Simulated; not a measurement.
# YAl2N3: a trial structure relaxed, part 4 of 4

Where does this trial cell of YAl2N3 go when cell and atoms are let free?

DFT PBE, scalar-relativistic, plane waves, PAW. Earlier steps stand in the parts before.

### Step 5. Changing settings: ecutrho_ratio 4, mp_grid.shift [0.5, 0.5, 0.5], occupations.method fermi_dirac, occupations.width 0.05

input.yaml

```yaml
crystal:
  lattice:
    - [3.337375439, 0.0, 0.0]
    - [-1.6686877195, 2.8902519121, 0.0]
    - [0.0, 0.0, 16.2289901054]
  atoms:
    - { symbol: "Y", position: [0.3333333333, 0.6666666667, 0.332301629] }
    - { symbol: "Y", position: [0.6666666667, 0.3333333333, 0.832301629] }
    - { symbol: Al, position: [0.3333333333, 0.6666666667, 0.011533065] }
    - { symbol: Al, position: [0.3333333333, 0.6666666667, 0.6592700746] }
    - { symbol: Al, position: [0.6666666667, 0.3333333333, 0.1592700746] }
    - { symbol: Al, position: [0.6666666667, 0.3333333333, 0.511533065] }
    - { symbol: "N", position: [0.3333333333, 0.6666666667, 0.1286651273] }
    - { symbol: "N", position: [0.3333333333, 0.6666666667, 0.4776616922] }
    - { symbol: "N", position: [0.3333333333, 0.6666666667, 0.7755684018] }
    - { symbol: "N", position: [0.6666666667, 0.3333333333, 0.2755684018] }
    - { symbol: "N", position: [0.6666666667, 0.3333333333, 0.6286651273] }
    - { symbol: "N", position: [0.6666666667, 0.3333333333, 0.9776616922] }
basis:
  ecutwfc: 420
  ecutrho_ratio: 4
kpoints:
  mp_grid: { grid: [12, 12, 2], shift: [0.5, 0.5, 0.5] }
hamiltonian:
  xc: pbe
scf:
  occupations: { method: fermi_dirac, width: 0.05 }
output:
  forces: true
  eigenvalues: true
  stress: true
```

Launch:

```sh
> dft run input.yaml --threads 1 --pin off --max-ram 2560MiB --backend cpu --events-out ev --progress --plain --runs-dir out
```

Log:

```text
Warning: crystal.symmetry: narrowed to the stabiliser of the k-point mesh — unitary ops 12 → 4; excluded 8 operations that carry a point of the 12×12×2 mesh (shift [0.5, 0.5, 0.5]) off the mesh (the run samples exactly the mesh kpoints.mp_grid names, as under crystal.symmetry.detect: false, and its converged state has the mesh's symmetry, not the crystal's; ε∞, the Born charges and the force constants of a linear response (`dielectric:` by the response, `phonons.method: dfpt`) are averaged over those of the crystal's operations that the state keeps within a tolerance, where `mesh_tensors`, `unaveraged_element` or `gamma_mean_max_change_ev_ang2` stands beside them; a row that `dielectric.field_direction` solves alone is averaged likewise, with nothing beside; a Γ-centred mesh of equal divisions is mapped onto itself by every operation and keeps the whole group, as does a half-shifted one under kpoints.further_shifts: images)
Warning: RAYON_NUM_THREADS=1 ignored (pool sized by the plan → 1); use --threads N
Engine: dft, x86_64-unknown-linux-gnu
Pseudopotentials: kind: paw
Pseudopotential: Y, paw, valence charge 11, recommended cutoff 420 eV (normal), Y.paw
Pseudopotential: Al, paw, valence charge 3, recommended cutoff 420 eV (normal), Al.paw
Pseudopotential: N, paw, valence charge 5, recommended cutoff 420 eV (normal), N.paw
Functional definition: PBE
  parameter kappa = 0.804
  parameter beta = 0.06672455060314922
  exchange = pbe_x(kappa = kappa, mu = beta*pi^2/3)
  correlation = pbe_c(beta = beta)
Crystal: 12 atoms, lattice volume = 156.542 Å³
Basis set: ecut = 420 eV, 3103 PW (Γ), exchange–correlation on 48×48×240 points (8 copies of the dense FFT grid, shifted against one another)
Bands: 44, of which v1, the nominal top of the filled ones, is band 32 counted from 1 (31 counted from 0)
Symmetry: 4 space group operations
k-points: 42 of 288 (time reversal used)
Non-local potential: Y, projectors of the file, l = 0: 3, l = 1: 2, l = 2: 2, l = 3: 1
Non-local potential: Al, projectors of the file, l = 0: 2, l = 1: 2, l = 2: 1
Non-local potential: N, projectors of the file, l = 0: 2, l = 1: 2, l = 2: 1
PAW form: soft (Blöchl's): semilocal exchange-correlation on the pseudo side does not see the compensation charge
PAW one-centre angular grid: Y, 590 points (default); XC on 64 Gauss nodes
PAW one-centre angular grid: Al, 110 points (default); XC on 64 Gauss nodes
PAW one-centre angular grid: N, 110 points (default); XC on 64 Gauss nodes
Initial density: superposition of atomic densities (neutral atoms: chi_scale 0, normalization atom), corrected by the library's trained network
Initial wavefunctions: pseudopotential atomic-orbital guess
Functional: x = pbe(κ = 0.804, μ = 0.2195149727645171), c = pbe(β = 0.06672455060314922)
SCF iter   1: F=—  HF=-12165.717150 eV  |F-HF|=—  |Δ(HF+E_count)|=         —  Δρ=3.03e-3  dr2=3.47e-2  ethr=1.77e-3  ⟨swp⟩=6.1  Hψ=8075  notcnv=0  defer=21
preconditioner: auto → Resta (q_TF=auto, 2.350 Å⁻¹)  ε∞=3.9  [insulator: Δε(μ)=2.382 eV  Ē_g=13.429 eV  σ=0.050 eV  W_gap=1.00  n_scr=42 (ndim 8)  ℏωp=23.0 eV  f_vac=0.000  D(μ)=0.00/eV (n_scr^D=0)  ε∞_Penn≈3.9]
SCF iter   2: F=—  HF=-12165.713038 eV  |F-HF|=—  |Δ(HF+E_count)|=   4.11e-3  Δρ=1.42e-3  dr2=1.06e-2  ethr=5.42e-5  ⟨swp⟩=1.1  Hψ=2190  notcnv=0  defer=113
SCF iter   3: F=—  HF=-12165.711155 eV  |F-HF|=—  |Δ(HF+E_count)|=   1.88e-3  Δρ=3.67e-4  dr2=5.41e-4  ethr=1.65e-5  ⟨swp⟩=2.0  Hψ=2250  notcnv=0  defer=29
automatic band count: iteration 3 solves 42 bands in place of 44: the levels show a gap, and the empty bands left out lie too high to hold charge; the band table lists the bands solved (type scf.n_extra_bands for more)
SCF iter   4: F=—  HF=-12165.711069 eV  |F-HF|=—  |Δ(HF+E_count)|=   8.66e-5  Δρ=1.37e-4  dr2=4.04e-5  ethr=8.46e-7  ⟨swp⟩=2.2  Hψ=2257  notcnv=0  defer=29
SCF iter   5: F=—  HF=-12165.711083 eV  |F-HF|=—  |Δ(HF+E_count)|=   1.43e-5  Δρ=3.33e-5  dr2=1.59e-6  ethr=6.32e-8  ⟨swp⟩=2.0  Hψ=2374  notcnv=0  defer=33
SCF iter   6: F=—  HF=-12165.711083 eV  |F-HF|=—  |Δ(HF+E_count)|=   1.22e-7  Δρ=1.11e-5  dr2=1.90e-7  ethr=2.49e-9  ⟨swp⟩=2.0  Hψ=2683  notcnv=0  defer=36
SCF iter   7: F=-12165.711083 eV  HF=-12165.711083 eV  |F-HF|=5.64e-11  |Δ(HF+E_count)|=   4.90e-8  Δρ=2.69e-6  dr2=1.19e-8  ethr=1.56e-10  ⟨swp⟩=9.6  Hψ=7410  notcnv=0
SCF 1 converged in 7 iterations: F = -12165.711083 eV  dr2 = 1.19e-8
SCF converged after 7 iterations
Free energy (F): -12165.711083 eV
Harris-Foulkes:  -12165.711083 eV  (|F-HF|=5.64e-11)
Internal energy: -12165.711083 eV  (E = F + TS)
E sigma→0 (E₀):  -12165.711083 eV
Fermi energy:    9.179680 eV
--- Per-component energies (eV) ---
  E_band       = -125.261975
  E_kinetic    = 1508.299683
  E_local      = -2901.085929  (includes V_loc(G=0)·N_el)
  E_nonlocal   = 411.330764
  E_hartree    = 1038.747788
  E_xc         = -876.171309
  E_vxc        = -985.570847  (∫ρ·V_xc dr)
  E_paw        = -8283.666703  (= ΣΔE_a)
  E_vpaw       = -235.730080  (= ΣTr[D̂ρ^β])
  E_aug_tail   = 0.000574  (compensation charges beyond the density's cutoff)
  E_ewald      = -3063.165951
  E_smearing   = -0.000000  (= −TS)
  E_closure    = -0.000000  (closes the sum)
  Σ components = -12165.711083   (vs F -12165.711083, Δ=0.00e0)
--- Forces (eV/Å), atoms counted from 1 ---
  atom   1  Y     -0.00000286     0.00000165    -0.00059816
  atom   2  Y      0.00000286    -0.00000165    -0.00059816
  atom   3  Al     0.00000245    -0.00000141    -0.00565100
  atom   4  Al     0.00000683    -0.00000394     0.00049189
  atom   5  Al    -0.00000683     0.00000394     0.00049189
  atom   6  Al    -0.00000245     0.00000141    -0.00565100
  atom   7  N     -0.00000017     0.00000010     0.00198604
  atom   8  N     -0.00000363     0.00000209     0.00583032
  atom   9  N     -0.00000584     0.00000337    -0.00208869
  atom  10  N      0.00000584    -0.00000337    -0.00208869
  atom  11  N      0.00000017    -0.00000010     0.00198604
  atom  12  N      0.00000363    -0.00000209     0.00583032
  max |Σ_I F_I| component: 5.92e-5 eV/Å
--- Stress (GPa, compression-positive) ---
       -0.036273       0.000162       0.000000
        0.000162      -0.036086       0.000000
        0.000000       0.000000       0.020564
  P = ⅓ Tr σ = -0.0173 GPa (-0.173 kbar)
--- Band table (eV; the first three rows and the last of 42) ---
  k-point 0: bands = ["-32.0675", "-32.0675", "-12.4775", "-12.4767", "-11.9270", "-11.9270", "-11.8714", "-11.8714", "-6.2844", "-6.1884", "-5.2064", "-4.9866", "-3.9722", "-3.8433", "3.3432", "3.3809", "5.0054", "5.1044", "6.1545", "6.2402", "6.3359", "6.3743", "6.4519", "6.5946", "6.7487", "6.8211", "6.9957", "7.0660", "7.2192", "7.2603", "7.2659", "7.3707", "10.5811", "11.0119", "12.2884", "12.8199", "13.2913", "13.3255", "13.6245", "13.6290", "14.0081", "14.1124"]
  k-point 1: bands = ["-32.0464", "-32.0464", "-12.4679", "-12.4673", "-12.1163", "-12.1163", "-11.9150", "-11.9150", "-6.1166", "-6.0307", "-5.0662", "-4.8759", "-3.8644", "-3.7589", "3.4927", "3.5673", "4.8332", "4.9544", "5.5673", "5.7926", "6.1026", "6.2018", "6.2923", "6.3906", "6.5288", "6.6536", "6.6944", "6.8179", "7.1548", "7.2248", "7.4299", "7.4634", "11.2429", "11.3843", "12.5556", "12.6421", "12.9086", "13.1873", "13.5703", "13.6160", "14.3209", "14.6311"]
  k-point 2: bands = ["-32.0141", "-32.0141", "-12.5818", "-12.5817", "-12.2527", "-12.2524", "-11.9802", "-11.9802", "-5.8401", "-5.7683", "-4.8550", "-4.7058", "-3.7398", "-3.6660", "3.6417", "3.7530", "4.3676", "4.4979", "4.8620", "5.0706", "5.9104", "5.9664", "6.1391", "6.2398", "6.4243", "6.4994", "6.6219", "6.8159", "7.1018", "7.2392", "7.4725", "7.5074", "11.4636", "11.5233", "12.0616", "12.1801", "13.2845", "13.4398", "13.7086", "13.7732", "14.4859", "14.7057"]
  k-point 41: bands = ["-31.9394", "-31.9394", "-13.1752", "-13.1752", "-12.1611", "-12.1610", "-12.1114", "-12.1114", "-5.0048", "-4.9709", "-4.4046", "-4.3568", "-3.6328", "-3.6243", "2.6827", "2.7177", "3.2066", "3.2515", "4.9663", "5.0743", "5.3981", "5.5573", "5.7260", "5.8100", "6.4272", "6.6379", "6.7472", "6.9768", "7.3430", "7.3785", "7.4822", "7.4836", "11.1415", "11.2449", "11.5274", "11.7188", "13.2330", "13.4174", "13.5032", "13.7537", "15.2436", "15.2707"]
```

It took 16 s on 1 thread of AMD EPYC 7R43 (Zen 3), shared host; peak memory 0.56 GiB.

```tsv
run	ending	energy change	pressure (GPa)	gap (eV)	force (eV/Å)	cycles	time
step 4	converged	0	0.0	2.25	0.01	-	73 s
variant	converged	0.0 meV/atom (σ→0)	0.0	2.49	0.01	7	16 s
```

Changing the k-point mesh and smearing moves the energy by 0.0 meV/atom (σ→0 values), and the gap on the mesh goes from 2.25 to 2.49 eV. A gap read on a mesh depends on which points the mesh holds, and a coarse mesh shifts the density too.

### Step 6. What came out

The summary covers parts 1 to 4. Changes of volume or cell count from the first structure of part 1.

```
                                                              quantity                                                                        value
                                symmetry at the end (tolerance 0.02 Å)                                                 space group P6_3mc (No. 186)
                                                     conventional cell  a = 3.337 Å, b = 3.337 Å, c = 16.229 Å, α = 90.00°, β = 90.00°, γ = 120.00°
                                                                volume                                                                13.05 Å³/atom
energy over the elements (uncorrected; H, N, O, F and Cl as molecules)                                                                -1.19 eV/atom
                                                       gap on the mesh                                                                      2.25 eV
```

What this shows: The space group P6_3mc (No. 186) is kept, and the volume per atom shrinks by 8.8 % from the first guess. A negative formation energy is needed for stability but isn't enough; other structures and compounds were not set against it here. No finished test with a distortion of lower symmetry is shown, so the end may be a saddle point.
